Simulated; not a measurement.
# LiAlC3N3: a trial structure relaxed

Where does this trial cell of LiAlC3N3 go when cell and atoms are let free?

Program: an electronic-structure code. Level of theory: DFT PBE, scalar-relativistic, plane waves, PAW. These are calculated values, not measurements.

## (1) The system as given

It takes space group Fm-3m (No. 225, cubic). Conventional cell: a = 10.015 Å, b = 10.015 Å, c = 10.015 Å, α = 90.00°, β = 90.00°, γ = 90.00°. Li (site symmetry -43m) is surrounded by 12 N at 3.58 Å and 12 C at 3.60 Å. Al (site symmetry m-3m) is surrounded by 6 C at 1.87 Å. Around Al (site symmetry m-3m) lie 6 N at 1.96 Å. C (site symmetry 4mm) has 1 N at 1.17 Å and 1 Al at 1.87 Å in its first shell of neighbours. N (site symmetry 4mm) is surrounded by 1 C at 1.17 Å and 1 Al at 1.96 Å.

Structure file:

```xyz
16
Lattice="0.0000 5.0075 5.0075 5.0075 0.0000 5.0075 5.0075 5.0075 0.0000" Properties=species:S:1:pos:R:3 pbc="T T T"
Li    2.5038    2.5038    2.5038
Li    7.5113    7.5113    7.5113
Al    0.0000    0.0000    0.0000
Al    5.0075    5.0075    5.0075
C     1.8750    5.0075    5.0075
C     5.0075    1.8750    5.0075
C     5.0075    5.0075    1.8750
C     8.1400    5.0075    5.0075
C     5.0075    8.1400    5.0075
C     5.0075    5.0075    8.1400
N     3.0450    5.0075    5.0075
N     5.0075    3.0450    5.0075
N     5.0075    5.0075    3.0450
N     6.9700    5.0075    5.0075
N     5.0075    6.9700    5.0075
N     5.0075    5.0075    6.9700
```

A structure generator made this guess: cyanide-bridged rock-salt net of two metals, 2 guest cations a cell (Fm-3m, No. 225). Its size is a rough estimate.

## (2) The guess as it stands, on a coarse mesh

Contents of input.yaml:

```yaml
crystal:
  lattice:
    - [0.0, 5.0075, 5.0075]
    - [5.0075, 0.0, 5.0075]
    - [5.0075, 5.0075, 0.0]
  atoms:
    - { symbol: Li, position: [0.25, 0.25, 0.25] }
    - { symbol: Li, position: [0.75, 0.75, 0.75] }
    - { symbol: Al, position: [0.0, 0.0, 0.0] }
    - { symbol: Al, position: [0.5, 0.5, 0.5] }
    - { symbol: C, position: [0.81278083, 0.18721917, 0.18721917] }
    - { symbol: C, position: [0.18721917, 0.81278083, 0.18721917] }
    - { symbol: C, position: [0.18721917, 0.18721917, 0.81278083] }
    - { symbol: C, position: [0.18721917, 0.81278083, 0.81278083] }
    - { symbol: C, position: [0.81278083, 0.18721917, 0.81278083] }
    - { symbol: C, position: [0.81278083, 0.81278083, 0.18721917] }
    - { symbol: "N", position: [0.69595607, 0.30404393, 0.30404393] }
    - { symbol: "N", position: [0.30404393, 0.69595607, 0.30404393] }
    - { symbol: "N", position: [0.30404393, 0.30404393, 0.69595607] }
    - { symbol: "N", position: [0.30404393, 0.69595607, 0.69595607] }
    - { symbol: "N", position: [0.69595607, 0.30404393, 0.69595607] }
    - { symbol: "N", position: [0.69595607, 0.69595607, 0.30404393] }
basis:
  ecutwfc: 420
kpoints:
  mp_grid: { grid: [4, 4, 4] }
hamiltonian:
  xc: pbe
scf:
  occupations: { method: gaussian, width: 0.1 }
  lower_state_search: "off"
output:
  forces: true
  stress: true
  eigenvalues: true
```

Command:

```sh
$ dft run input.yaml --threads 1 --pin off --max-ram 2560MiB --backend cpu --events-out ev --progress --plain --runs-dir out
```

Output:

```text
Warning: RAYON_NUM_THREADS=1 ignored (pool sized by the plan → 1); use --threads N
Engine: dft, x86_64-unknown-linux-gnu
Pseudopotentials: kind: paw
Pseudopotential: Li, paw, valence charge 3, recommended cutoff 420 eV (normal), Li.paw
Pseudopotential: Al, paw, valence charge 3, recommended cutoff 420 eV (normal), Al.paw
Pseudopotential: C, paw, valence charge 4, recommended cutoff 420 eV (normal), C.paw
Pseudopotential: N, paw, valence charge 5, recommended cutoff 420 eV (normal), N.paw
Functional definition: PBE
  parameter kappa = 0.804
  parameter beta = 0.06672455060314922
  exchange = pbe_x(kappa = kappa, mu = beta*pi^2/3)
  correlation = pbe_c(beta = beta)
Crystal: 16 atoms, lattice volume = 251.127 Å³
Basis set: ecut = 420 eV, 4957 PW (Γ), exchange–correlation on 96×96×96 points (8 copies of the dense FFT grid, shifted against one another)
Bands: 49, of which v1, the nominal top of the filled ones, is band 33 counted from 1 (32 counted from 0)
Symmetry: 48 space group operations
Space group: Fm-3m (ITA 225), of the structure as read, at distance tolerance 6.3e-5 Å
k-points: 8 of 64
Non-local potential: Li, projectors of the file, l = 0: 3, l = 1: 2, l = 2: 1
Non-local potential: Al, projectors of the file, l = 0: 2, l = 1: 2, l = 2: 1
Non-local potential: C, projectors of the file, l = 0: 2, l = 1: 2, l = 2: 1
Non-local potential: N, projectors of the file, l = 0: 2, l = 1: 2, l = 2: 1
PAW form: soft (Blöchl's): semilocal exchange-correlation on the pseudo side does not see the compensation charge
PAW one-centre angular grid: Li, 110 points (default); XC on 64 Gauss nodes
PAW one-centre angular grid: Al, 110 points (default); XC on 64 Gauss nodes
PAW one-centre angular grid: C, 110 points (default); XC on 64 Gauss nodes
PAW one-centre angular grid: N, 110 points (default); XC on 64 Gauss nodes
Initial density: superposition of atomic densities (neutral atoms: chi_scale 0, normalization atom), corrected by the library's trained network
Initial wavefunctions: pseudopotential atomic-orbital guess
Functional: x = pbe(κ = 0.804, μ = 0.2195149727645171), c = pbe(β = 0.06672455060314922)
SCF iter   1: F=—  HF=-5289.978795 eV  |F-HF|=—  |Δ(HF+E_count)|=         —  Δρ=7.86e-3  dr2=5.27e-1  ethr=1.77e-3  ⟨swp⟩=8.2  Hψ=1957  notcnv=0  defer=4
preconditioner: auto → LDOS  [insulator: Δε(μ)=0.172 eV  Ē_g=11.781 eV  σ=0.100 eV  W_gap=0.73  n_scr=58 (ndim 8)  ℏωp=18.5 eV  f_vac=0.172  D(μ)=4.05/eV (n_scr^D=14)  ε∞_Penn≈3.5  β→1.0]
SCF iter   2: F=—  HF=-5289.865566 eV  |F-HF|=—  |Δ(HF+E_count)|=   1.13e-1  Δρ=3.80e-3  dr2=2.78e-2  ethr=7.99e-4  ⟨swp⟩=2.0  Hψ=669  notcnv=0  defer=76
SCF iter   3: F=—  HF=-5289.862729 eV  |F-HF|=—  |Δ(HF+E_count)|=   2.84e-3  Δρ=1.40e-3  dr2=1.03e-2  ethr=4.21e-5  ⟨swp⟩=2.0  Hψ=567  notcnv=0  defer=76
SCF iter   4: F=—  HF=-5289.861064 eV  |F-HF|=—  |Δ(HF+E_count)|=   1.66e-3  Δρ=2.68e-4  dr2=4.87e-4  ethr=1.56e-5  ⟨swp⟩=2.0  Hψ=520  notcnv=0  defer=76
SCF iter   5: F=—  HF=-5289.861174 eV  |F-HF|=—  |Δ(HF+E_count)|=   1.10e-4  Δρ=1.26e-4  dr2=1.02e-4  ethr=7.37e-7  ⟨swp⟩=2.0  Hψ=485  notcnv=0  defer=76
SCF iter   6: F=—  HF=-5289.861199 eV  |F-HF|=—  |Δ(HF+E_count)|=   2.50e-5  Δρ=6.11e-5  dr2=2.39e-5  ethr=1.54e-7  ⟨swp⟩=2.4  Hψ=503  notcnv=0  defer=76
SCF iter   7: F=—  HF=-5289.861074 eV  |F-HF|=—  |Δ(HF+E_count)|=   1.25e-4  Δρ=2.79e-5  dr2=2.15e-6  ethr=3.63e-8  ⟨swp⟩=2.0  Hψ=551  notcnv=0  defer=76
SCF iter   8: F=-5289.861074 eV  HF=-5289.861074 eV  |F-HF|=2.49e-8  |Δ(HF+E_count)|=   2.35e-8  Δρ=4.44e-6  dr2=4.08e-8  ethr=1.52e-10  ⟨swp⟩=9.2  Hψ=2271  notcnv=0
SCF 1 converged in 8 iterations: F = -5289.861074 eV  dr2 = 4.08e-8
SCF converged after 8 iterations
Free energy (F): -5289.861074 eV
Harris-Foulkes:  -5289.861074 eV  (|F-HF|=2.49e-8)
Internal energy: -5289.828676 eV  (E = F + TS)
E sigma→0 (E₀):  -5289.844875 eV
Entropy (-TS):   -0.032397 eV (-2.025 meV/atom)
Fermi energy:    4.442651 eV
--- Per-component energies (eV) ---
  E_band       = -498.068355
  E_kinetic    = 1405.352112
  E_local      = -3807.252223  (includes V_loc(G=0)·N_el)
  E_nonlocal   = 409.661225
  E_hartree    = 1285.899075
  E_xc         = -741.023016
  E_vxc        = -887.593603  (∫ρ·V_xc dr)
  E_paw        = -2338.343540  (= ΣΔE_a)
  E_vpaw       = -190.041224  (= ΣTr[D̂ρ^β])
  E_aug_tail   = 0.000653  (compensation charges beyond the density's cutoff)
  E_ewald      = -1504.122963
  E_smearing   = -0.032397  (= −TS)
  E_closure    = 0.000000  (closes the sum)
  Σ components = -5289.861074   (vs F -5289.861074, Δ=0.00e0)
--- Forces (eV/Å), atoms counted from 1 ---
  atom   1  Li     0.00000000     0.00000000     0.00000000
  atom   2  Li     0.00000000    -0.00000000    -0.00000000
  atom   3  Al     0.00000000    -0.00000000     0.00000000
  atom   4  Al     0.00000000    -0.00000000    -0.00000000
  atom   5  C      0.98060561    -0.00000000    -0.00000000
  atom   6  C     -0.00000000     0.98060561    -0.00000000
  atom   7  C      0.00000000     0.00000000     0.98060561
  atom   8  C     -0.98060561    -0.00000000     0.00000000
  atom   9  C      0.00000000    -0.98060561    -0.00000000
  atom  10  C      0.00000000     0.00000000    -0.98060561
  atom  11  N      2.03018978    -0.00000000     0.00000000
  atom  12  N      0.00000000     2.03018978    -0.00000000
  atom  13  N      0.00000000     0.00000000     2.03018978
  atom  14  N     -2.03018978     0.00000000     0.00000000
  atom  15  N     -0.00000000    -2.03018978    -0.00000000
  atom  16  N      0.00000000     0.00000000    -2.03018978
  max |Σ_I F_I| component: 3.11e-15 eV/Å
--- Stress (GPa, compression-positive) ---
        8.665791       0.000000       0.000000
       -0.000000       8.665791      -0.000000
        0.000000      -0.000000       8.665791
  P = ⅓ Tr σ = 8.6658 GPa (86.658 kbar)
--- Band table (eV; the first three rows and the last of 8) ---
  k-point 0: bands = ["-46.3577", "-46.3577", "-15.9072", "-15.5038", "-15.5038", "-15.5038", "-15.3422", "-15.3422", "-8.4148", "-6.1251", "-5.6884", "-5.6884", "-5.6884", "-3.7200", "-3.7200", "-2.9295", "-2.9295", "-2.9295", "-2.8933", "-2.8933", "-2.8933", "-1.4174", "-1.4174", "-1.4174", "-1.3097", "-1.3097", "-1.3097", "-0.7098", "-0.7098", "-0.7098", "-0.0738", "-0.0738", "4.0007", "4.0007", "4.0007", "4.0211", "5.4266", "6.6443", "6.6443", "6.6443", "7.3705", "7.3705", "7.3705", "7.7161", "7.7161", "7.7161", "8.5962", "8.5962", "8.5962"]
  k-point 1: bands = ["-46.3577", "-46.3577", "-15.8640", "-15.5551", "-15.4856", "-15.4856", "-15.3623", "-15.3623", "-8.2084", "-6.8355", "-5.5077", "-5.5077", "-5.0085", "-4.2210", "-4.2210", "-3.4326", "-2.8380", "-2.8380", "-2.4865", "-2.4865", "-2.4590", "-1.6660", "-1.6660", "-1.4900", "-1.3259", "-1.3039", "-1.3039", "-0.8258", "-0.6854", "-0.6854", "-0.1198", "-0.1198", "4.2433", "4.3836", "4.3836", "4.3947", "5.5869", "6.2489", "6.5905", "6.5905", "7.2036", "7.2036", "7.3864", "7.5985", "7.7190", "7.7190", "8.0645", "8.0645", "8.1185"]
  k-point 2: bands = ["-46.3577", "-46.3577", "-15.7984", "-15.6289", "-15.4576", "-15.4576", "-15.3922", "-15.3922", "-7.7169", "-7.5545", "-5.1328", "-5.1328", "-4.7954", "-4.7954", "-4.4569", "-3.8612", "-2.5944", "-2.5944", "-2.2515", "-2.2515", "-2.1649", "-2.0296", "-2.0296", "-1.7489", "-1.2691", "-1.2691", "-1.1192", "-1.0571", "-0.6412", "-0.6412", "-0.1962", "-0.1962", "4.6318", "4.9441", "4.9441", "5.0943", "5.1781", "6.0936", "6.1261", "6.1261", "7.2739", "7.3048", "7.3543", "7.3543", "7.6413", "7.6413", "7.9314", "7.9536", "7.9536"]
  k-point 7: bands = ["-46.3577", "-46.3577", "-15.7693", "-15.5737", "-15.5098", "-15.5098", "-15.3992", "-15.3730", "-7.6244", "-7.4586", "-5.5032", "-5.5032", "-4.9547", "-4.5946", "-3.6211", "-3.6211", "-3.1027", "-2.7744", "-2.4656", "-2.4656", "-1.9791", "-1.8867", "-1.6829", "-1.6829", "-1.5361", "-1.1818", "-1.1818", "-0.9562", "-0.6835", "-0.6835", "-0.3296", "-0.1548", "4.6616", "4.6616", "5.4790", "5.5971", "5.5971", "6.3056", "6.3403", "6.6925", "6.6925", "6.9061", "6.9469", "6.9469", "7.2682", "7.3404", "7.8156", "7.8156", "8.0399"]
```

It took 7.9 s on 1 thread of Intel Xeon Platinum 8259CL at 2.50GHz (Skylake/Cascade Lake), shared host; peak memory 0.55 GiB.

Read-out: pressure 8.7 GPa, largest force 2.03 eV/Å, gap on this mesh none (metal). A guess like this is first relaxed loosely on the coarse mesh.

## (3) Spin check on a coarse mesh

Contents of input.yaml:

```yaml
crystal:
  lattice:
    - [0.0, 5.0075, 5.0075]
    - [5.0075, 0.0, 5.0075]
    - [5.0075, 5.0075, 0.0]
  atoms:
    - { symbol: Li, position: [0.25, 0.25, 0.25] }
    - { symbol: Li, position: [0.75, 0.75, 0.75] }
    - { symbol: Al, position: [0.0, 0.0, 0.0] }
    - { symbol: Al, position: [0.5, 0.5, 0.5] }
    - { symbol: C, position: [0.81278083, 0.18721917, 0.18721917], spin: 1.0 }
    - { symbol: C, position: [0.18721917, 0.81278083, 0.18721917], spin: 1.0 }
    - { symbol: C, position: [0.18721917, 0.18721917, 0.81278083], spin: 1.0 }
    - { symbol: C, position: [0.18721917, 0.81278083, 0.81278083], spin: 1.0 }
    - { symbol: C, position: [0.81278083, 0.18721917, 0.81278083], spin: 1.0 }
    - { symbol: C, position: [0.81278083, 0.81278083, 0.18721917], spin: 1.0 }
    - { symbol: "N", position: [0.69595607, 0.30404393, 0.30404393], spin: 1.0 }
    - { symbol: "N", position: [0.30404393, 0.69595607, 0.30404393], spin: 1.0 }
    - { symbol: "N", position: [0.30404393, 0.30404393, 0.69595607], spin: 1.0 }
    - { symbol: "N", position: [0.30404393, 0.69595607, 0.69595607], spin: 1.0 }
    - { symbol: "N", position: [0.69595607, 0.30404393, 0.69595607], spin: 1.0 }
    - { symbol: "N", position: [0.69595607, 0.69595607, 0.30404393], spin: 1.0 }
basis:
  ecutwfc: 420
kpoints:
  mp_grid: { grid: [4, 4, 4] }
hamiltonian:
  xc: pbe
scf:
  occupations: { method: gaussian, width: 0.1 }
  lower_state_search: "off"
output:
  forces: true
  stress: true
  eigenvalues: true
  populations: true
magnetization:
  spin_polarized: true
```

Command:

```sh
$ dft run input.yaml --threads 1 --pin off --max-ram 2560MiB --backend cpu --events-out ev --progress --plain --runs-dir out
```

Output:

```text
[... 59 lines left out ...]
SCF 1 converged in 19 iterations: F = -5289.861074 eV  dr2 = 5.29e-11
SCF converged after 19 iterations
Magnetization: 0.0001 μB (33.0000 up, 33.0000 down)
Absolute magnetization: 0.0001 μB (∫|ρ↑−ρ↓|, with the PAW one-centre terms)
Spin contamination: 0.0000 ħ² per cell (⟨S²⟩ above its minimum at these occupations)
Per-site moments (μB) at R_I (Å): [(1.2770130822712704e-5, 1.4775609299670192), (1.27701308226911e-5, 1.4775609299670192), (4.7546009671990773e-7, 0.773437494864375), (1.1508993959356194e-7, 0.8095312669331249), (-6.148186911965558e-8, 0.4826249882025002), (-6.148186909599158e-8, 0.4826249882025002), (-6.148186911782585e-8, 0.4826249882025002), (-6.148186911350201e-8, 0.48262498820250016), (-6.148186912137761e-8, 0.48262498820250016), (-6.148186910156934e-8, 0.48262498820250016), (4.726944192360295e-7, 0.4826249882025002), (4.726944192348804e-7, 0.4826249882025002), (4.7269441923629543e-7, 0.4826249882025002), (4.726944192450144e-7, 0.48262498820250016), (4.7269441923777705e-7, 0.48262498820250016), (4.726944192259613e-7, 0.48262498820250016)]
Free energy (F): -5289.861074 eV
Harris-Foulkes:  -5289.861074 eV  (|F-HF|=1.44e-10)
Internal energy: -5289.828677 eV  (E = F + TS)
E sigma→0 (E₀):  -5289.844875 eV
Entropy (-TS):   -0.032397 eV (-2.025 meV/atom)
Fermi energy:    4.442611 eV
--- Per-component energies (eV) ---
  E_band       = -498.071337
  E_kinetic    = 1405.354443
  E_local      = -3807.258402  (includes V_loc(G=0)·N_el)
  E_nonlocal   = 409.662361
  E_hartree    = 1285.902675
  E_xc         = -741.023510
  E_vxc        = -887.594228  (∫ρ·V_xc dr)
  E_paw        = -2338.343934  (= ΣΔE_a)
  E_vpaw       = -190.041610  (= ΣTr[D̂ρ^β])
  E_aug_tail   = 0.000653  (compensation charges beyond the density's cutoff)
  E_ewald      = -1504.122963
  E_smearing   = -0.032397  (= −TS)
  E_closure    = -0.000000  (closes the sum)
  Σ components = -5289.861074   (vs F -5289.861074, Δ=0.00e0)
--- Forces (eV/Å), atoms counted from 1 ---
  atom   1  Li    -0.00000000     0.00000000    -0.00000000
  atom   2  Li     0.00000000     0.00000000    -0.00000000
  atom   3  Al     0.00000000    -0.00000000    -0.00000000
  atom   4  Al     0.00000000    -0.00000000     0.00000000
  atom   5  C      0.98074839     0.00000000     0.00000000
  atom   6  C     -0.00000000     0.98074839     0.00000000
  atom   7  C     -0.00000000    -0.00000000     0.98074839
  atom   8  C     -0.98074839    -0.00000000     0.00000000
  atom   9  C      0.00000000    -0.98074839    -0.00000000
  atom  10  C     -0.00000000     0.00000000    -0.98074839
  atom  11  N      2.03007377    -0.00000000     0.00000000
  atom  12  N      0.00000000     2.03007377    -0.00000000
  atom  13  N      0.00000000     0.00000000     2.03007377
  atom  14  N     -2.03007377     0.00000000     0.00000000
  atom  15  N     -0.00000000    -2.03007377    -0.00000000
  atom  16  N     -0.00000000     0.00000000    -2.03007377
  max |Σ_I F_I| component: 4.44e-16 eV/Å
--- Stress (GPa, compression-positive) ---
        8.665548       0.000000       0.000000
        0.000000       8.665548      -0.000000
       -0.000000      -0.000000       8.665548
  P = ⅓ Tr σ = 8.6655 GPa (86.655 kbar)
--- Band table (eV; the first three rows and the last of 16) ---
  k-point 0 ↑: bands = ["-46.3576", "-46.3576", "-15.9073", "-15.5039", "-15.5039", "-15.5039", "-15.3423", "-15.3423", "-8.4148", "-6.1251", "-5.6884", "-5.6884", "-5.6884", "-3.7200", "-3.7200", "-2.9296", "-2.9296", "-2.9296", "-2.8933", "-2.8933", "-2.8933", "-1.4174", "-1.4174", "-1.4174", "-1.3097", "-1.3097", "-1.3097", "-0.7099", "-0.7099", "-0.7099", "-0.0739", "-0.0739", "4.0007", "4.0007", "4.0007", "4.0211", "5.4266", "6.6443", "6.6443", "6.6443", "7.3704", "7.3704", "7.3704", "7.7161", "7.7161", "7.7161", "8.5961", "8.5961", "8.5961", "9.3270", "9.3270", "9.3270", "9.6226", "9.6226", "10.5836"]
  k-point 1 ↑: bands = ["-46.3576", "-46.3576", "-15.8641", "-15.5551", "-15.4856", "-15.4856", "-15.3624", "-15.3624", "-8.2085", "-6.8355", "-5.5077", "-5.5077", "-5.0086", "-4.2210", "-4.2210", "-3.4326", "-2.8381", "-2.8381", "-2.4866", "-2.4866", "-2.4590", "-1.6660", "-1.6660", "-1.4901", "-1.3259", "-1.3039", "-1.3039", "-0.8259", "-0.6855", "-0.6855", "-0.1198", "-0.1198", "4.2433", "4.3836", "4.3836", "4.3947", "5.5869", "6.2488", "6.5904", "6.5904", "7.2035", "7.2035", "7.3863", "7.5984", "7.7189", "7.7189", "8.0644", "8.0644", "8.1184", "8.9426", "8.9426", "9.1028", "10.5751", "10.5751", "10.7198"]
  k-point 2 ↑: bands = ["-46.3576", "-46.3576", "-15.7984", "-15.6290", "-15.4577", "-15.4577", "-15.3923", "-15.3923", "-7.7169", "-7.5545", "-5.1328", "-5.1328", "-4.7955", "-4.7955", "-4.4569", "-3.8612", "-2.5944", "-2.5944", "-2.2515", "-2.2515", "-2.1650", "-2.0296", "-2.0296", "-1.7489", "-1.2692", "-1.2692", "-1.1192", "-1.0572", "-0.6413", "-0.6413", "-0.1963", "-0.1963", "4.6318", "4.9440", "4.9440", "5.0943", "5.1781", "6.0935", "6.1261", "6.1261", "7.2738", "7.3047", "7.3543", "7.3543", "7.6412", "7.6412", "7.9313", "7.9536", "7.9536", "8.3691", "8.3691", "8.7729", "11.0467", "11.9060", "12.1033"]
  k-point 7 ↓: bands = ["-46.3576", "-46.3576", "-15.7694", "-15.5738", "-15.5099", "-15.5099", "-15.3993", "-15.3731", "-7.6245", "-7.4586", "-5.5033", "-5.5033", "-4.9547", "-4.5946", "-3.6211", "-3.6211", "-3.1027", "-2.7745", "-2.4656", "-2.4656", "-1.9791", "-1.8868", "-1.6830", "-1.6830", "-1.5362", "-1.1819", "-1.1819", "-0.9562", "-0.6836", "-0.6836", "-0.3297", "-0.1549", "4.6615", "4.6615", "5.4790", "5.5971", "5.5971", "6.3056", "6.3403", "6.6925", "6.6925", "6.9061", "6.9468", "6.9468", "7.2681", "7.3404", "7.8156", "7.8156", "8.0400", "8.1394", "8.6913", "8.6913", "11.0684", "11.6107", "11.6350"]
--- Löwdin populations: 16 sites ---
  site symbol       q [e]    m [muB]
     0     Li      2.1974     0.0000
     1     Li      2.1974     0.0000
     2     Al      2.3180     0.0000
     3     Al      2.0631     0.0000
     4      C      4.1444     0.0000
     5      C      4.1444     0.0000
     6      C      4.1444     0.0000
     7      C      4.1444     0.0000
     8      C      4.1444     0.0000
     9      C      4.1444     0.0000
    10      N      5.2875     0.0000
    11      N      5.2875     0.0000
    12      N      5.2875     0.0000
    13      N      5.2875     0.0000
    14      N      5.2875     0.0000
    15      N      5.2875     0.0000
  spilling = 0.009589 (of n_electrons = 66.000000)
```

It took 28 s on 1 thread of Intel Xeon Platinum 8259CL at 2.50GHz (Skylake/Cascade Lake), shared host; peak memory 0.67 GiB.

Site by site:

```csv
atom,Löwdin electrons
Li1,2.20
Li2,2.20
Al3,2.32
Al4,2.06
C5,4.14
C6,4.14
C7,4.14
C8,4.14
C9,4.14
C10,4.14
N11,5.29
N12,5.29
N13,5.29
N14,5.29
N15,5.29
N16,5.29
```

The Löwdin counts miss 0.63 of the 66 electrons, which the atomic orbitals do not span, so they are no charges.

The same cell is solved with trial moments on C and N. The largest site moment that stays is 0.00 μB and the cell's total 0.00 μB. The workflow keeps spin only above 0.25 μB on a site, so the next run goes without spin.

(Continued in part 2 of 4.)
